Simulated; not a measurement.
# CH3AlClN: rigid scan of one bond length

How does the energy of CH3AlClN change as one bond is stretched? A script is to give a rigid scan of one bond length; the system is CH3AlClN.

All numbers are computed with the Python package of the program. Level of theory: r2SCAN/cc-pVDZ.

### 1 Starting point

Bond lengths: Cl1–Al2 2.236 Å, Al2–C3 1.895 Å, Al2–N4 1.996 Å, C3–N4 1.473 Å, C3–H5 1.137 Å, C3–H6 1.111 Å, N4–H7 1.064 Å. Angles: Cl1–Al2–C3 148.2°, Cl1–Al2–N4 147.0°, C3–Al2–N4 44.4°, Al2–C3–N4 71.4°, Al2–C3–H5 116.0°, Al2–C3–H6 120.8°, N4–C3–H5 106.5°, N4–C3–H6 115.1°, H5–C3–H6 117.0°, Al2–N4–C3 64.2°, Al2–N4–H7 101.3°, C3–N4–H7 105.3°.

No structure file is read: the coordinates are typed or built in the script.

### 2 The script

Input file scan.py:

```python
"""Potential curve of CH3AlClN along one bond."""

import dft as az
import matplotlib.pyplot as plt
import numpy as np


def main() -> None:
    geometry_ang = [
        ("Cl", [-1.3636, -2.885, 0.8383]),
        ("Al", [-0.7042, -0.8854, 0.0856]),
        ("C", [0.3474, 0.6687, 0.3497]),
        ("N", [0.6205, 0.1416, -0.9981]),
        ("H", [1.3021, 0.5286, 0.9518]),
        ("H", [-0.1209, 1.6753, 0.3755]),
        ("H", [-0.0201, 0.6882, -1.6485]),
    ]
    mol = az.Crystal.molecule()
    for symbol, xyz in geometry_ang:
        mol = mol.atom(symbol, xyz)

    symbols = [site.symbol for site in mol.cartesian_sites]
    start = np.array([site.position_ang for site in mol.cartesian_sites])
    axis = (start[5] - start[2]) / np.linalg.norm(start[5] - start[2])
    moving = [5]
    lengths, energies = [0.977, 1.022, 1.066, 1.111, 1.155, 1.199, 1.244, 1.31], []
    for length in lengths:
        xyz = start.copy()
        xyz[moving] += (length - np.linalg.norm(start[5] - start[2])) * axis
        point = az.Crystal.molecule()
        for symbol, place in zip(symbols, xyz):
            point = point.atom(symbol, place.tolist())
        setup = point.calculation().basis(gaussian="cc-pVDZ").functional("r2scan")
        summary = setup.run().report
        energies.append(summary["free_energy_ev"])
        print(f"r = {length:6.3f} A  E = {energies[-1]:.5f} eV  <S^2> = {abs(summary['mean_field']['state']['spin_squared']):.3f}")

    # quartic fit about the minimum
    fit = np.polynomial.Polynomial.fit(lengths, np.array(energies) - min(energies), 4).convert()
    roots = [r.real for r in fit.deriv().roots() if abs(r.imag) < 1e-9 and fit.deriv(2)(r.real) > 0]
    r_e = min(roots, key=lambda r: abs(r - lengths[int(np.argmin(energies))]))
    print(f"minimum of the fit at {r_e:.4f} A, force constant {fit.deriv(2)(r_e):.2f} eV/A^2")
    plt.figure(figsize=(4.5, 3))
    plt.plot(lengths, np.array(energies) - min(energies), "o-")
    plt.xlabel("bond length (A)")
    plt.ylabel("E - E(min) (eV)")
    plt.tight_layout()
    plt.savefig("scan.png", dpi=100)


if __name__ == "__main__":
    main()
```

### 3 The calls as engine input

The engine receives this input (first run):

```yaml
crystal:
  periodic: [false, false, false]
  atoms:
    - { symbol: Cl, position_ang: [-1.3636, -2.885, 0.8383] }
    - { symbol: Al, position_ang: [-0.7042, -0.8854, 0.0856] }
    - { symbol: C, position_ang: [0.3474, 0.6687, 0.3497] }
    - { symbol: "N", position_ang: [0.6205, 0.1416, -0.9981] }
    - { symbol: H, position_ang: [1.3021, 0.5286, 0.9518] }
    - { symbol: H, position_ang: [-0.06460215008469765, 1.554289075966809, 0.3723983887939039] }
    - { symbol: H, position_ang: [-0.0201, 0.6882, -1.6485] }
basis:
  gaussian:
    orbitals: cc-pVDZ
hamiltonian:
  xc: r2scan
```

### 4 The run

Launch:

```sh
python scan.py
```

Output:

```text
r =  0.977 A  E = -21691.58908 eV  <S^2> = 0.000
r =  1.022 A  E = -21691.79212 eV  <S^2> = 0.000
r =  1.066 A  E = -21691.88920 eV  <S^2> = 0.000
r =  1.111 A  E = -21691.90826 eV  <S^2> = 0.000
r =  1.155 A  E = -21691.86664 eV  <S^2> = 0.000
r =  1.199 A  E = -21691.77976 eV  <S^2> = 0.000
r =  1.244 A  E = -21691.65584 eV  <S^2> = 0.000
r =  1.310 A  E = -21691.42935 eV  <S^2> = 0.000
minimum of the fit at 1.1004 A, force constant 32.81 eV/A^2
```

Wall time 54 s (1 thread of Arm Neoverse V1, shared host); peak memory 0.24 GiB.

### 5 Inputs of later runs

The engine's inputs for some of the other runs:

Run 2, against run 1:

```diff
@@ -9 +9 @@
-    - { symbol: H, position_ang: [-0.06460215008469765, 1.554289075966809, 0.3723983887939039] }
+    - { symbol: H, position_ang: [-0.08357870766280553, 1.5950787468148198, 0.3734438621774512] }
```

Run 5, against run 1:

```diff
@@ -9 +9 @@
-    - { symbol: H, position_ang: [-0.06460215008469765, 1.554289075966809, 0.3723983887939039] }
+    - { symbol: H, position_ang: [-0.13966497783810217, 1.71563488509894, 0.37653381684437975] }
```

Run 6, against run 1:

```diff
@@ -9 +9 @@
-    - { symbol: H, position_ang: [-0.06460215008469765, 1.554289075966809, 0.3723983887939039] }
+    - { symbol: H, position_ang: [-0.15821983413669655, 1.755518118816995, 0.3775560574860704] }
```

### 6 The engine's runs

One row for each of the 8 runs:

```
run  distance (Å)  energy from run 4 (eV)  SCF cycles  CPU time (s)
  1          0.98                  0.3192          24           6.6
  2          1.02                  0.1161          24           6.6
  3          1.07                  0.0191          24           6.6
  4          1.11                  0.0000          24           6.8
  5          1.16                  0.0416          24           6.2
  6          1.20                  0.1285          24           6.6
  7          1.24                  0.2524          24           6.7
  8          1.31                  0.4789          24           6.5
```

### 7 Results

| quantity | value |
| --- | --- |
| bond length at the fit's minimum | 1.1004 Å |
| runs compared | 8 |
| range of energy | 0.479 eV |
| lowest point, distance (Å) | 1.11 |

**Reading.** The curve has its lowest point inside the range, at 1.11. The ends stand 0.319 and 0.479 eV above it. The distance scanned is the script's pair 2, 5. Reading the output:
- The rest of the molecule is held rigid at a force-field or estimated start geometry, and the basis set is modest; single-reference methods fail as a bond breaks.
- The orbitals are restricted, so S² is zero by construction.
